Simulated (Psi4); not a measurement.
# BHLYP/def2-TZVPPD (core potential) run of AgBr (SMILES [Br][Ag])

What is the energy change on altering one bond length of AgBr at BHLYP/def2-TZVPPD (core potential)? 

The results are computed with Psi4 1.11.

1 further run of the same task is left out (set aside as unsound or not needed).

## Step 1: The molecule

AgBr: 2 atoms, total charge 0, spin state singlet. As SMILES, `[Br][Ag]`. The shape is that of a PBE0-D4/def2-TZVP optimisation.

Bond lengths: Br1–Ag2 2.409 Å.

## Step 2: Energy and gradient at BHLYP/def2-TZVPPD (core potential)

The input, agbr.dat:

```
memory 1600 MB

molecule {
  0 1
  Br     1.040000    -0.393400     0.519100
  Ag    -1.010500     0.333200    -0.515000
  symmetry c1
  no_reorient
  no_com
}

set basis def2-TZVPPD
set puream true
set e_convergence 1e-09
set d_convergence 1e-08
set scf_type pk
set dft_radial_points 99
set dft_spherical_points 590

E, wfn = gradient('bhhlyp', return_wfn=True)
oeprop(wfn, 'LOWDIN_CHARGES', 'WIBERG_LOWDIN_INDICES', 'QUADRUPOLE', title='BHHLYP')
```

The run is started by

```
psi4 -i agbr.dat -o agbr.out -n 1
```

agbr.out:

```text
[...]
    !!!  WARNING: ECP capability is in beta. Please check occupations closely.  !!!
[...]
  Running in c1 symmetry.
[...]
  Nuclear repulsion =  146.096271453282725
[...]
  Multiplicity = 1
[...]
  Nalpha       = 27
  Nbeta        = 27
[...]
    Number of basis functions: 113
[...]
   @RKS iter   1: -2720.67656974535885   -1.55565e+00   1.32894e-02 DIIS/ADIIS
[...]
   @RKS iter  12: -2721.08560527218287   -8.77662e-11   8.01203e-09 DIIS
[...]
    Orbital Energies [Eh]
    ---------------------
    Doubly Occupied:
       1A   -485.542963     2A    -63.461716     3A    -57.101878
       4A    -57.100427     5A    -57.100427     6A     -9.078663
       7A     -6.823197     8A     -6.817959     9A     -6.817959
      10A     -4.012373    11A     -2.797451    12A     -2.795650
      13A     -2.795650    14A     -2.790886    15A     -2.790885
      16A     -2.555110    17A     -2.551814    18A     -2.551814
      19A     -0.806583    20A     -0.466771    21A     -0.457769
      22A     -0.457769    23A     -0.448307    24A     -0.448307
      25A     -0.326575    26A     -0.302907    27A     -0.302907
[...]
  @RKS Final Energy: -2721.08560527218287
   => Energetics <=
    Nuclear Repulsion Energy =            146.0962714532827249
    One-Electron Energy =               -4137.2621261851736563
    Two-Electron Energy =                1324.0711720835790857
    DFT Exchange-Correlation Energy =     -53.9909226238704534
    Empirical Dispersion Energy =           0.0000000000000000
    VV10 Nonlocal Energy =                  0.0000000000000000
    Total Energy =                      -2721.0856052721828746
[...]
  -Total Gradient:
     Atom            X                  Y                   Z
    ------   -----------------  -----------------  -----------------
       1       -0.004734234098     0.001677589311    -0.002387550014
       2        0.004730548980    -0.001676283426     0.002385691528
[...]
 Multipole Moments:
 ------------------------------------------------------------------------------------
     Multipole            Electronic (a.u.)      Nuclear  (a.u.)        Total (a.u.)
 ------------------------------------------------------------------------------------
 L = 1.  Multiply by 2.5417464519 to convert [e a0] to [Debye]
 Dipole X            :        -34.5126646           32.5042342           -2.0084304
 Dipole Y            :         14.7678533          -14.0561609            0.7116925
 Dipole Z            :        -16.8554026           15.8425190           -1.0128836
 Magnitude           :                                                    2.3592864
 L = 2.  Multiply by 1.3450342976 to convert [e a0^2] to [Debye ang]
 Quadrupole XX       :       -229.6630741          204.4687973          -25.1942768
 Quadrupole XY       :         73.0419983          -73.9818693           -0.9398711
[...]
```

Wall time 24 s (1 thread of AMD EPYC 7R13 (Zen 3), shared host); peak memory 0.65 GiB.

## Step 3: The distorted shape, same level

The input, calc.py:

```python
import psi4

psi4.set_memory(1600000000)
psi4.set_num_threads(1)
psi4.core.set_output_file('agbr.out', False)

mol = psi4.geometry("""
0 1
Br     2.54653067    -0.94937384     1.27407225
Ag    -1.90956825     0.62965674    -0.97320895
units au
symmetry c1
no_reorient
no_com
""")

psi4.set_options({
    'basis': 'def2-TZVPPD',
    'puream': True,
    'e_convergence': 1e-09,
    'd_convergence': 1e-08,
    'scf_type': 'pk',
    'dft_radial_points': 99,
    'dft_spherical_points': 590,
})

energy_value, wavefunction = psi4.gradient("bhhlyp", return_wfn=True)
print('gradient / Eh bohr^-1')
print(energy_value.np.round(6))
print(f'energy = {wavefunction.energy():.10f} Eh')
```

The run is started by

```
python calc.py
```

agbr.out:

```text
[...]
    !!!  WARNING: ECP capability is in beta. Please check occupations closely.  !!!
[...]
  Running in c1 symmetry.
[...]
  Nuclear repulsion =  127.040727589088533
[...]
  Multiplicity = 1
[...]
  Nalpha       = 27
  Nbeta        = 27
[...]
    Number of basis functions: 113
[...]
   @RKS iter   1: -2720.65283962246394   -1.64014e+00   1.32893e-02 DIIS/ADIIS
[...]
   @RKS iter  13: -2721.07322602281420   -3.18323e-11   7.11400e-09 DIIS
[...]
    Orbital Energies [Eh]
    ---------------------
    Doubly Occupied:
       1A   -485.530276     2A    -63.448623     3A    -57.088957
       4A    -57.087302     5A    -57.087302     6A     -9.065005
       7A     -6.809665     8A     -6.804141     9A     -6.804141
      10A     -4.022094    11A     -2.783786    12A     -2.782041
      13A     -2.782041    14A     -2.776961    15A     -2.776960
      16A     -2.563314    17A     -2.563314    18A     -2.562855
      19A     -0.782888    20A     -0.464515    21A     -0.462008
      22A     -0.462008    23A     -0.461117    24A     -0.461117
      25A     -0.313230    26A     -0.291255    27A     -0.291255
[...]
  @RKS Final Energy: -2721.07322602281420
   => Energetics <=
    Nuclear Repulsion Energy =            127.0407275890885330
    One-Electron Energy =               -4099.4921851587914716
    Two-Electron Energy =                1305.3505511901657883
    DFT Exchange-Correlation Energy =     -53.9723196432770180
    Empirical Dispersion Energy =           0.0000000000000000
    VV10 Nonlocal Energy =                  0.0000000000000000
    Total Energy =                      -2721.0732260228141968
[...]
 Multipole Moments:
 ------------------------------------------------------------------------------------
     Multipole            Electronic (a.u.)      Nuclear  (a.u.)        Total (a.u.)
 ------------------------------------------------------------------------------------
 L = 1.  Multiply by 2.5417464519 to convert [e a0] to [Debye]
 Dipole X            :        -55.3041620           52.8467767           -2.4573853
 Dipole Y            :         22.1353873          -21.2646063            0.8707810
 Dipole Z            :        -27.3408574           26.1015587           -1.2392987
 Magnitude           :                                                    2.8866699
[...]
  -Total Gradient:
     Atom            X                  Y                   Z
    ------   -----------------  -----------------  -----------------
       1        0.027251377575    -0.009656598880     0.013743302032
       2       -0.027242766205     0.009653547422    -0.013738959120
[...]
```

On the terminal:

```text
gradient / Eh bohr^-1
[[ 0.027251 -0.009657  0.013743]
 [-0.027243  0.009654 -0.013739]]
energy = -2721.0732260228 Eh
```

Run time: 21 s. Hardware: 1 thread of AMD EPYC 7R13 (Zen 3), shared host; peak memory 0.65 GiB.

## Step 4: Results

At BHLYP/def2-TZVPPD (core potential):

| quantity | value |
| --- | --- |
| first shape: total energy | -2721.08561 Eh |
| first shape: dipole moment | 6.00 D |
| first shape: HOMO energy | -8.24 eV |
| first shape: LUMO energy | -2.49 eV |
| first shape: HOMO–LUMO gap | 5.75 eV |
| first shape: largest force on an atom | 0.286 eV/Å |
| distorted shape: total energy | -2721.07323 Eh |
| distorted shape: dipole moment | 7.34 D |
| distorted shape: HOMO energy | -7.93 eV |
| distorted shape: LUMO energy | -3.00 eV |
| distorted shape: HOMO–LUMO gap | 4.93 eV |
| distorted shape: largest force on an atom | 1.646 eV/Å |
| energy change with the Br1–Ag2 bond stretched from 2.409 to 2.770 Å | 0.337 eV |

In words: With the Br1–Ag2 bond stretched from 2.409 to 2.770 Å the energy rises by 0.34 eV (7.8 kcal/mol). The first shape isn't relaxed at this level, so the change isn't measured from a minimum. The largest force (first shape) is 0.29 eV/Å: the shape isn't a stationary point for this species at this level.
